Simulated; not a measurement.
# Ho4Pt: the cost of one run

Program: an electronic-structure code. Level of theory: DFT PBE, scalar-relativistic, plane waves, PAW; 4f electrons in the core of a trivalent norm-conserving potential. These are calculated values, not measurements.

1 further run of the same task is left out (it didn't finish).

### Step 1. The starting structure

It takes space group I-43m (No. 217, cubic). The conventional cell has a = 6.507 Å, b = 6.507 Å, c = 6.507 Å, α = 90.00°, β = 90.00°, γ = 90.00°. Ho (site symmetry 3m) is surrounded by 1 Pt at 1.93 Å. Around Pt (site symmetry -43m) lie 4 Ho at 1.93 Å.

As a file:

```cif
data_structure
_symmetry_space_group_name_H-M 'P 1'
_symmetry_Int_Tables_number 1
_cell_length_a 5.6348
_cell_length_b 5.6348
_cell_length_c 5.6348
_cell_angle_alpha 109.471
_cell_angle_beta 109.471
_cell_angle_gamma 109.471
_cell_volume 137.73
loop_
_atom_site_label
_atom_site_type_symbol
_atom_site_fract_x
_atom_site_fract_y
_atom_site_fract_z
_atom_site_occupancy
Ho1 Ho 0.00000 0.65750 0.00000 1
Ho2 Ho 0.34250 0.34250 0.34250 1
Ho3 Ho 0.00000 0.00000 0.65750 1
Ho4 Ho 0.65750 0.00000 0.00000 1
Pt1 Pt 0.00000 0.00000 0.00000 1
```

Recipe of the guess: species swapped into a database cell of SiF4 (I-43m, No. 217), with Pt on the Si sites and Ho on the F sites. Lengths come from tabulated atomic sizes and are only a guess.

### Step 2. Probe: one point on a coarse mesh

The input, input.yaml:

```yaml
crystal:
  lattice:
    - [-3.25327407, 3.25327407, 3.25327407]
    - [3.25327407, -3.25327407, 3.25327407]
    - [3.25327407, 3.25327407, -3.25327407]
  atoms:
    - { symbol: Ho, position: [0.0, 0.65750057, 0.0] }
    - { symbol: Ho, position: [0.34249943, 0.34249943, 0.34249943] }
    - { symbol: Ho, position: [0.0, 0.0, 0.65750057] }
    - { symbol: Ho, position: [0.65750057, 0.0, 0.0] }
    - { symbol: Pt, position: [0.0, 0.0, 0.0] }
basis:
  ecutwfc: 690
kpoints:
  mp_grid: { grid: [4, 4, 4] }
hamiltonian:
  xc: pbe
  pseudopotentials:
    kind: paw
    paw: { Ho: "pseudopotentials/pbe/nc/lanthanide_3plus/Ho.nc.paw" }
scf:
  occupations: { method: gaussian, width: 0.1 }
  lower_state_search: "off"
output:
  forces: true
  stress: true
  eigenvalues: true
```

The run is started by

```bash
$ dft run input.yaml --threads 1 --pin off --max-ram 2560MiB --backend cpu --events-out ev --progress --plain --runs-dir out
```

Q: Estimate wall time and peak memory on 1 thread of Arm Neoverse N1, shared host.

About 12 s, with a peak of 0.39 GiB.
